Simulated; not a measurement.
# CaCd2Sb2: a trial structure relaxed, part 2 of 2

Aim: relax CaCd2Sb2 from this start, CaFe2P2 type (I4/mmm, No. 139), and see where it ends.

DFT PBE, scalar-relativistic, plane waves, PAW. Earlier steps stand in the parts before.

## (4) Full relaxation

The input, input.yaml:

```yaml
crystal:
  lattice:
    - [-2.1874409002, 2.1874409002, 7.4587387633]
    - [2.1874409002, -2.1874409002, 7.4587387633]
    - [2.1874409002, 2.1874409002, -7.4587387633]
  atoms:
    - { symbol: Ca, position: [0.0, 0.0, 0.0] }
    - { symbol: Cd, position: [0.75, 0.25, 0.5] }
    - { symbol: Cd, position: [0.25, 0.75, 0.5] }
    - { symbol: Sb, position: [0.3901007664, 0.3901007664, 0.0] }
    - { symbol: Sb, position: [0.6098992336, 0.6098992336, 0.0] }
basis:
  ecutwfc: 420
kpoints:
  mp_grid: { grid: [12, 12, 12] }
hamiltonian:
  xc: pbe
scf:
  occupations: { method: gaussian, width: 0.1 }
output:
  forces: true
  stress: true
  eigenvalues: true
relax:
  adjacent_minimum: "off"
  f_tol: 0.01
  max_steps: 80
  cell: { stress_tol: 0.05 }
```

Run with:

```console
dft run input.yaml --threads 1 --pin off --max-ram 2560MiB --backend cpu --events-out ev --progress --plain --runs-dir out
```

Log:

```text
Warning: RAYON_NUM_THREADS=1 ignored (pool sized by the plan → 1); use --threads N
basis.fft_grid_basis auto: the FFT boxes are laid along the combinations [[1, 0, 1], [0, 1, 1], [0, 0, 1]] of the cell's own vectors, 4.375, 4.375 and 8.075 Å long. The dense box has 30×30×54 points. Along the cell's own vectors, as sized, it would have 54×54×54, 3.24 times as many. Of the 16 symmetry operations that the crystal satisfies within crystal.symmetry.tolerance (time reversal apart; of a slab, those that keep its plane) the dense box along the cell's own vectors carries 16, and the one as laid loses 12 of those. basis.fft_grid_basis: typed keeps the cell's own vectors: state it where this run's energies or levels are differenced outside the engine with another run's, or held beside a run that keeps those vectors.
Engine: dft, aarch64-unknown-linux-gnu
Pseudopotentials: kind: paw
Pseudopotential: Ca, paw, valence charge 10, recommended cutoff 420 eV (normal), Ca.paw
Pseudopotential: Cd, paw, valence charge 20, recommended cutoff 420 eV (normal), Cd.paw
Pseudopotential: Sb, paw, valence charge 15, recommended cutoff 420 eV (normal), Sb.paw
Functional definition: PBE
  parameter kappa = 0.804
  parameter beta = 0.06672455060314922
  exchange = pbe_x(kappa = kappa, mu = beta*pi^2/3)
  correlation = pbe_c(beta = beta)
Crystal: 5 atoms, lattice volume = 142.757 Å³
Basis set: ecut = 420 eV, 2809 PW (Γ), FFT grids on a1+a3, a2+a3, a3, exchange–correlation on 60×60×108 points (8 copies of the dense FFT grid, shifted against one another)
Bands: 48, of which v1, the nominal top of the filled ones, is band 40 counted from 1 (39 counted from 0)
Symmetry: 16 space group operations
Space group: I4/mmm (ITA 139), of the structure as read, at distance tolerance 5.2e-5 Å
k-points: 163 of 1728
Non-local potential: Ca, projectors of the file, l = 0: 3, l = 1: 2, l = 2: 2
Non-local potential: Cd, projectors of the file, l = 0: 3, l = 1: 2, l = 2: 2, l = 3: 1
Non-local potential: Sb, projectors of the file, l = 0: 2, l = 1: 2, l = 2: 2, l = 3: 2
PAW form: soft (Blöchl's): semilocal exchange-correlation on the pseudo side does not see the compensation charge
PAW one-centre angular grid: Ca, 110 points (default); XC on 64 Gauss nodes
PAW one-centre angular grid: Cd, 590 points (default); XC on 64 Gauss nodes
PAW one-centre angular grid: Sb, 590 points (default); XC on 64 Gauss nodes
Initial density: superposition of atomic densities (neutral atoms: chi_scale 0, normalization atom), corrected by the library's trained network
Initial wavefunctions: pseudopotential atomic-orbital guess
Functional: x = pbe(κ = 0.804, μ = 0.2195149727645171), c = pbe(β = 0.06672455060314922)
SCF iter   1: F=—  HF=-31296.342585 eV  |F-HF|=—  |Δ(HF+E_count)|=         —  Δρ=2.43e-3  dr2=5.74e-2  ethr=1.77e-3  ⟨swp⟩=9.0  Hψ=33763  notcnv=0
preconditioner: auto → LDOS  [metal: Δε(μ)=0.021 eV  Ē_g=9.374 eV  σ=0.100 eV  W_gap=0.12  n_scr=32 (ndim 8)  ℏωp=18.6 eV  f_vac=0.018  D(μ)=1.75/eV (n_scr^D=2)  β→1.0]
SCF iter   2: F=—  HF=-31296.341098 eV  |F-HF|=—  |Δ(HF+E_count)|=   1.49e-3  Δρ=2.33e-3  dr2=2.23e-2  ethr=7.17e-5  ⟨swp⟩=2.0  Hψ=14763  notcnv=0  defer=156
SCF iter   3: F=—  HF=-31296.336565 eV  |F-HF|=—  |Δ(HF+E_count)|=   4.53e-3  Δρ=5.89e-4  dr2=7.89e-4  ethr=2.79e-5  ⟨swp⟩=2.0  Hψ=12469  notcnv=0  defer=156
SCF iter   4: F=—  HF=-31296.336382 eV  |F-HF|=—  |Δ(HF+E_count)|=   1.83e-4  Δρ=1.34e-4  dr2=2.56e-5  ethr=9.86e-7  ⟨swp⟩=2.0  Hψ=12459  notcnv=0  defer=156
SCF iter   5: F=—  HF=-31296.336395 eV  |F-HF|=—  |Δ(HF+E_count)|=   1.28e-5  Δρ=8.61e-5  dr2=8.15e-6  ethr=3.21e-8  ⟨swp⟩=2.0  Hψ=14204  notcnv=0  defer=41
SCF iter   6: F=—  HF=-31296.336393 eV  |F-HF|=—  |Δ(HF+E_count)|=   2.02e-6  Δρ=1.62e-5  dr2=6.03e-7  ethr=1.02e-8  ⟨swp⟩=2.0  Hψ=13206  notcnv=0  defer=34
SCF iter   7: F=-31296.336393 eV  HF=-31296.336393 eV  |F-HF|=9.12e-9  |Δ(HF+E_count)|=   1.28e-7  Δρ=3.01e-6  dr2=1.21e-8  ethr=1.25e-10  ⟨swp⟩=10.1  Hψ=34849  notcnv=0
SCF 1 converged in 7 iterations: F = -31296.336393 eV  dr2 = 1.21e-8
relax step   1: F+E_penalty+E_count = -31296.33639278 eV  Δ(F+E_penalty+E_count) = +0.000e0 eV  max|allowed force component| = 1.297e-1 eV/Å  Δτ_max = 0.0000 Å  P = -0.108 GPa  Ω = 142.757 Å³  (7 SCF iters, dr2 threshold 1.00e-7 eV, accepted)
Crystal: 5 atoms, lattice volume = 142.678 Å³
Initial density: handed on by an earlier stage of this run
Initial wavefunctions: those handed on with the density
iter 1 solved again at ethr=3.03e-6 eV; its pass at ethr=3.10e-3 eV (dr2=2.42e-3 eV) is discarded
SCF iter   1: F=—  HF=-31296.342913 eV  |F-HF|=—  |Δ(HF+E_count)|=         —  Δρ=1.00e-3  dr2=2.39e-3  ethr=3.03e-6  ⟨swp⟩=2.1  Hψ=39733  notcnv=0
preconditioner: auto → LDOS  [metal: Δε(μ)=0.013 eV  Ē_g=9.321 eV  σ=0.100 eV  W_gap=0.07  n_scr=32 (ndim 8)  ℏωp=18.7 eV  f_vac=0.016  D(μ)=1.48/eV (n_scr^D=2)  β→1.0]
SCF iter   2: F=—  HF=-31296.342489 eV  |F-HF|=—  |Δ(HF+E_count)|=   4.24e-4  Δρ=5.79e-4  dr2=9.66e-4  ethr=2.99e-6  ⟨swp⟩=2.1  Hψ=12920  notcnv=0
SCF iter   3: F=—  HF=-31296.342255 eV  |F-HF|=—  |Δ(HF+E_count)|=   2.34e-4  Δρ=1.86e-4  dr2=7.24e-5  ethr=1.21e-6  ⟨swp⟩=2.0  Hψ=12886  notcnv=0
SCF iter   4: F=—  HF=-31296.342237 eV  |F-HF|=—  |Δ(HF+E_count)|=   1.77e-5  Δρ=2.74e-5  dr2=1.47e-6  ethr=9.06e-8  ⟨swp⟩=2.0  Hψ=12877  notcnv=0
SCF iter   5: F=-31296.342237 eV  HF=-31296.342237 eV  |F-HF|=8.33e-10  |Δ(HF+E_count)|=   3.19e-8  Δρ=7.77e-6  dr2=8.41e-8  ethr=6.25e-10  ⟨swp⟩=7.2  Hψ=33485  notcnv=0
SCF 2 converged in 5 iterations: F = -31296.342237 eV  dr2 = 8.41e-8
relax step   2: F+E_penalty+E_count = -31296.34223722 eV  Δ(F+E_penalty+E_count) = -5.844e-3 eV  max|allowed force component| = 2.058e-2 eV/Å  Δτ_max = 0.0247 Å  P = +0.138 GPa  Ω = 142.678 Å³  energy of the carried Pulay correction = +1.713e-5 eV  (5 SCF iters, dr2 threshold 5.00e-7 eV, accepted)
Crystal: 5 atoms, lattice volume = 143.498 Å³
Basis set: ecut = 420 eV, 2825 PW (Γ), FFT grids on a1+a3, a2+a3, a3, exchange–correlation on 60×60×108 points (8 copies of the dense FFT grid, shifted against one another)
iter 1 solved again at ethr=1.36e-6 eV; its pass at ethr=3.10e-3 eV (dr2=1.08e-3 eV) is discarded
SCF iter   1: F=—  HF=-31296.342810 eV  |F-HF|=—  |Δ(HF+E_count)|=         —  Δρ=4.45e-4  dr2=1.11e-3  ethr=1.36e-6  ⟨swp⟩=2.8  Hψ=33673  notcnv=0
preconditioner: auto → LDOS  [metal: Δε(μ)=0.008 eV  Ē_g=9.307 eV  σ=0.100 eV  W_gap=0.04  n_scr=32 (ndim 8)  ℏωp=18.6 eV  f_vac=0.017  D(μ)=1.46/eV (n_scr^D=2)  β→1.0]
SCF iter   2: F=—  HF=-31296.342545 eV  |F-HF|=—  |Δ(HF+E_count)|=   2.65e-4  Δρ=1.92e-4  dr2=1.11e-4  ethr=1.36e-6  ⟨swp⟩=2.0  Hψ=11278  notcnv=0
SCF iter   3: F=—  HF=-31296.342509 eV  |F-HF|=—  |Δ(HF+E_count)|=   3.54e-5  Δρ=5.67e-5  dr2=4.20e-6  ethr=1.39e-7  ⟨swp⟩=2.0  Hψ=13063  notcnv=0
SCF iter   4: F=—  HF=-31296.342517 eV  |F-HF|=—  |Δ(HF+E_count)|=   7.68e-6  Δρ=1.64e-5  dr2=3.02e-7  ethr=5.25e-9  ⟨swp⟩=2.0  Hψ=14015  notcnv=0
SCF iter   5: F=-31296.342517 eV  HF=-31296.342517 eV  |F-HF|=2.47e-9  |Δ(HF+E_count)|=   4.98e-8  Δρ=4.15e-6  dr2=2.12e-8  ethr=7.98e-11  ⟨swp⟩=7.0  Hψ=33014  notcnv=0
SCF 3 converged in 5 iterations: F = -31296.342517 eV  dr2 = 2.12e-8
relax step   3: F+E_penalty+E_count = -31296.34251694 eV  Δ(F+E_penalty+E_count) = -2.797e-4 eV  max|allowed force component| = 1.640e-3 eV/Å  Δτ_max = 0.0085 Å  P = -0.043 GPa  Ω = 143.498 Å³  energy of the carried Pulay correction = -1.596e-4 eV  (5 SCF iters, dr2 threshold 6.38e-8 eV, accepted)
Initial wavefunctions: pseudopotential atomic-orbital guess (no wavefunctions were taken with the density)
iter 1 solved again at ethr=8.87e-7 eV; its pass at ethr=3.10e-3 eV (dr2=7.10e-4 eV) is discarded
SCF iter   1: F=—  HF=-31296.342671 eV  |F-HF|=—  |Δ(HF+E_count)|=         —  Δρ=1.51e-5  dr2=6.26e-8  ethr=8.87e-7  ⟨swp⟩=3.1  Hψ=52919  notcnv=0
eigensolver tolerance schedule: the retry pair's looser diagonalisation over-reported the residual by 11339.42 of it (diagonalisation noise at an unbounded share of the residual, at the tolerance the schedule requests for it); recorded, not acted on — ethr = c·dr2/N_el stays at c = 1.0e-1
preconditioner: auto → LDOS  [metal: Δε(μ)=0.007 eV  Ē_g=9.287 eV  σ=0.100 eV  W_gap=0.04  n_scr=32 (ndim 8)  ℏωp=18.6 eV  f_vac=0.017  D(μ)=1.47/eV (n_scr^D=2)  β→1.0]
SCF iter   2: F=—  HF=-31296.342672 eV  |F-HF|=—  |Δ(HF+E_count)|=   9.05e-7  Δρ=2.45e-6  dr2=5.59e-9  ethr=7.82e-11  ⟨swp⟩=3.1  Hψ=17277  notcnv=0
SCF iter   3: F=—  HF=-31296.342672 eV  |F-HF|=—  |Δ(HF+E_count)|=   1.42e-9  Δρ=9.57e-7  dr2=1.27e-9  ethr=6.99e-12  ⟨swp⟩=2.0  Hψ=12887  notcnv=0
SCF iter   4: F=—  HF=-31296.342672 eV  |F-HF|=—  |Δ(HF+E_count)|=  5.38e-10  Δρ=2.04e-7  dr2=5.39e-11  ethr=1.59e-12  ⟨swp⟩=2.0  Hψ=12883  notcnv=0
SCF iter   5: F=-31296.342672 eV  HF=-31296.342672 eV  |F-HF|=2.18e-11  |Δ(HF+E_count)|=  7.28e-12  Δρ=1.54e-7  dr2=2.54e-11  ethr=1.00e-12  ⟨swp⟩=6.5  Hψ=29380  notcnv=0
SCF 4 converged in 5 iterations: F = -31296.342672 eV  dr2 = 2.54e-11
relax step   4: F+E_penalty+E_count = -31296.34267216 eV  Δ(F+E_penalty+E_count) = -1.552e-4 eV  max|allowed force component| = 1.675e-3 eV/Å  Δτ_max = 0.0000 Å  P = -0.043 GPa  Ω = 143.498 Å³  stress off target by 4.88e-2 GPa  SCF on the basis re-selected at this cell (its energy is not comparable with the rows above)  (5 SCF iters)
basis re-selected at this cell: Δ(F+E_penalty+E_count) = -1.552e-4 eV, ΔP = -0.001 GPa vs the last step (what re-selecting the basis moved, of the pressure what is left beyond the Pulay correction that the steps carried, after the strain that the cell walked since its last selection, with what the two solves' SCF thresholds leave and, on support functions, any second-order correction that the steps lacked; it is no measure of the basis error at this ecutwfc). This SCF's stress stands 4.88e-2 GPa from its target on what of the cell is left free (relax.cell.stress_tol is 5.00e-2 GPa) and its largest allowed force component is 1.67e-3 eV/Å (relax.f_tol is 1.00e-2 eV/Å): within both
SCF converged after 5 iterations
Free energy (F): -31296.342672 eV
Harris-Foulkes:  -31296.342672 eV  (|F-HF|=2.18e-11)
Internal energy: -31296.335307 eV  (E = F + TS)
E sigma→0 (E₀):  -31296.338990 eV
Entropy (-TS):   -0.007365 eV (-1.473 meV/atom)
Fermi energy:    10.111355 eV
--- Per-component energies (eV) ---
  E_band       = -1423.481037
  E_kinetic    = 1700.301571
  E_local      = -12450.654320  (includes V_loc(G=0)·N_el)
  E_nonlocal   = 853.372680
  E_hartree    = 5707.003660
  E_xc         = -767.867802
  E_vxc        = -807.412764  (∫ρ·V_xc dr)
  E_paw        = -18174.879242  (= ΣΔE_a)
  E_vpaw       = -2133.096026  (= ΣTr[D̂ρ^β])
  E_aug_tail   = 0.000017  (compensation charges beyond the density's cutoff)
  E_ewald      = -8163.611871
  E_smearing   = -0.007365  (= −TS)
  E_closure    = 0.000000  (closes the sum)
  Σ components = -31296.342672   (vs F -31296.342672, Δ=0.00e0)
--- Forces (eV/Å), atoms counted from 1 ---
  atom   1  Ca     0.00000000     0.00000000     0.00000000
  atom   2  Cd     0.00000000    -0.00000000     0.00000000
  atom   3  Cd     0.00000000     0.00000000     0.00000000
  atom   4  Sb    -0.00000000     0.00000000    -0.00167469
  atom   5  Sb    -0.00000000    -0.00000000     0.00167469
  max |Σ_I F_I| component: 1.39e-17 eV/Å
--- Stress (GPa, compression-positive) ---
       -0.048764      -0.000000       0.000000
       -0.000000      -0.048764       0.000000
        0.000000       0.000000      -0.032493
  P = ⅓ Tr σ = -0.0433 GPa (-0.433 kbar)
--- Band table (eV; the first three rows and the last of 163) ---
  k-point 0: bands = ["-93.0099", "-93.0079", "-54.0813", "-54.0813", "-54.0627", "-54.0627", "-54.0520", "-54.0489", "-32.2480", "-18.6603", "-18.6294", "-18.6294", "-18.6193", "-18.6171", "-18.6171", "-18.5512", "-18.5504", "-18.5490", "-18.5476", "-13.2523", "-13.2044", "-13.2044", "-0.5188", "0.0736", "0.4389", "0.7209", "0.8413", "0.8413", "1.2627", "1.2627", "1.3285", "1.4479", "1.5801", "1.7613", "4.2299", "8.6438", "8.6438", "9.4914", "9.4914", "10.4166", "10.4439", "10.8060", "11.2880", "12.0937", "12.1952", "12.7642", "12.7930", "12.7930"]
  k-point 1: bands = ["-93.0099", "-93.0080", "-54.0814", "-54.0799", "-54.0640", "-54.0626", "-54.0519", "-54.0490", "-32.2479", "-18.6602", "-18.6294", "-18.6294", "-18.6192", "-18.6172", "-18.6172", "-18.5509", "-18.5501", "-18.5491", "-18.5478", "-13.2520", "-13.2059", "-13.2056", "-0.4627", "0.0990", "0.4704", "0.7512", "0.8547", "0.8699", "1.1508", "1.2661", "1.3129", "1.4257", "1.7018", "1.7177", "4.2948", "8.2138", "8.4079", "8.8529", "9.0496", "10.3859", "10.9725", "11.2797", "11.6970", "12.2701", "12.2765", "12.8881", "12.9153", "13.2267"]
  k-point 2: bands = ["-93.0097", "-93.0082", "-54.0817", "-54.0763", "-54.0677", "-54.0623", "-54.0516", "-54.0493", "-32.2476", "-18.6598", "-18.6296", "-18.6295", "-18.6188", "-18.6174", "-18.6172", "-18.5499", "-18.5494", "-18.5491", "-18.5481", "-13.2510", "-13.2098", "-13.2090", "-0.3219", "0.1618", "0.5364", "0.8371", "0.9308", "0.9499", "1.0023", "1.2531", "1.2754", "1.3658", "1.5565", "1.9464", "4.4726", "7.4762", "7.9205", "8.0841", "8.3564", "10.2454", "11.2812", "11.8514", "11.9978", "12.3243", "12.6626", "13.2889", "13.5470", "13.6582"]
  k-point 162: bands = ["-93.0099", "-93.0079", "-54.0813", "-54.0813", "-54.0627", "-54.0627", "-54.0519", "-54.0489", "-32.2480", "-18.6602", "-18.6294", "-18.6294", "-18.6194", "-18.6172", "-18.6172", "-18.5516", "-18.5500", "-18.5488", "-18.5478", "-13.2524", "-13.2043", "-13.2043", "-0.2677", "0.0240", "0.4389", "0.7484", "0.8422", "0.8422", "0.9060", "1.2623", "1.2623", "1.3279", "1.4479", "1.7613", "6.2148", "6.8851", "8.3836", "8.3836", "10.0090", "10.0090", "10.4864", "11.0236", "12.1684", "12.5429", "12.7627", "12.9032", "12.9032", "13.2205"]
--- Relaxed structure (3 steps of the walk, 3 accepted, 1 SCFs on fresh bases) ---
  F+E_penalty+E_count = -31296.34267216 eV   max|allowed force component| = 1.675e-3 eV/Å   (the final SCF, on the basis selected at the relaxed cell)
  cell:  # Å, volume = 143.4976 Å³
    - [-2.1998243058932827, 2.1998243058932827, 7.413248004232736]
    - [2.1998243058932827, -2.1998243058932827, 7.413248004232736]
    - [2.1998243058932827, 2.1998243058932827, -7.413248004232736]
  atoms:
    - { symbol: Ca, position: [9.73996600677797e-35, 1.2516131458992367e-33, 1.3490128059670165e-33] }
    - { symbol: Cd, position: [0.75, 0.25000000000000006, 0.5] }
    - { symbol: Cd, position: [0.25000000000000006, 0.75, 0.5] }
    - { symbol: Sb, position: [0.3878762113061729, 0.3878762113061729, 5.8380185929693455e-34] }
    - { symbol: Sb, position: [0.6121237886938271, 0.6121237886938271, 4.652747977365339e-34] }
```

Run time: 3.6 min. Hardware: 1 thread of Arm Neoverse V2, shared host; peak memory 0.94 GiB.

Step by step:

```
step  energy from step 1 (eV/cell)  largest force component (eV/Å)  pressure (GPa)  volume (Å³)
   1                        0.0000                          0.1297           -0.11       142.76
   2                       -0.0058                          0.0206            0.14       142.68
   3                       -0.0061                          0.0016           -0.04       143.50
   4                       -0.0063                          0.0017           -0.04       143.50
```

Step 1 is the start. Step 4 repeats the geometry before it on a plane-wave basis chosen anew for that cell, so its energy need not be comparable with the rows above.

Lengths and angles in the start's conventional setting:

|  | before | after | change |
| --- | --- | --- | --- |
| a (Å) | 4.375 | 4.400 | +0.6 % |
| b (Å) | 4.375 | 4.400 | +0.6 % |
| c (Å) | 14.917 | 14.826 | -0.6 % |
| volume (Å³/atom) | 28.55 | 28.70 | +0.5 % |
| shortest distance (Å) | 3.025 | 3.003 | -0.7 % |
| space group (0.01 Å) | I4/mmm | I4/mmm | same |

The run keeps the 16 symmetry operations of the start, so it could not have lowered the symmetry.

## (5) Results

This closing draws on all 2 parts. Changes of volume or cell count from the first structure of part 1.

Formation energies count from the elements, computed with the same settings in runs not shown here.

| quantity | value |
| --- | --- |
| cell (conventional) | a = 4.400 Å, b = 4.400 Å, c = 14.826 Å, α = 90.00°, β = 90.00°, γ = 90.00° |
| space group | I4/mmm (No. 139) |
| volume | 28.70 Å³/atom |
| gap on the mesh | none (metal) |
| formation energy from the elements | -0.320 eV/atom |

What this shows: The space group stayed I4/mmm, and from the first guess the volume went from 27.63 to 28.70 Å³/atom. With -0.32 eV/atom it lies under the elements, which doesn't yet make it stable against other compounds of them. The runs treat Sb without spin-orbit coupling.
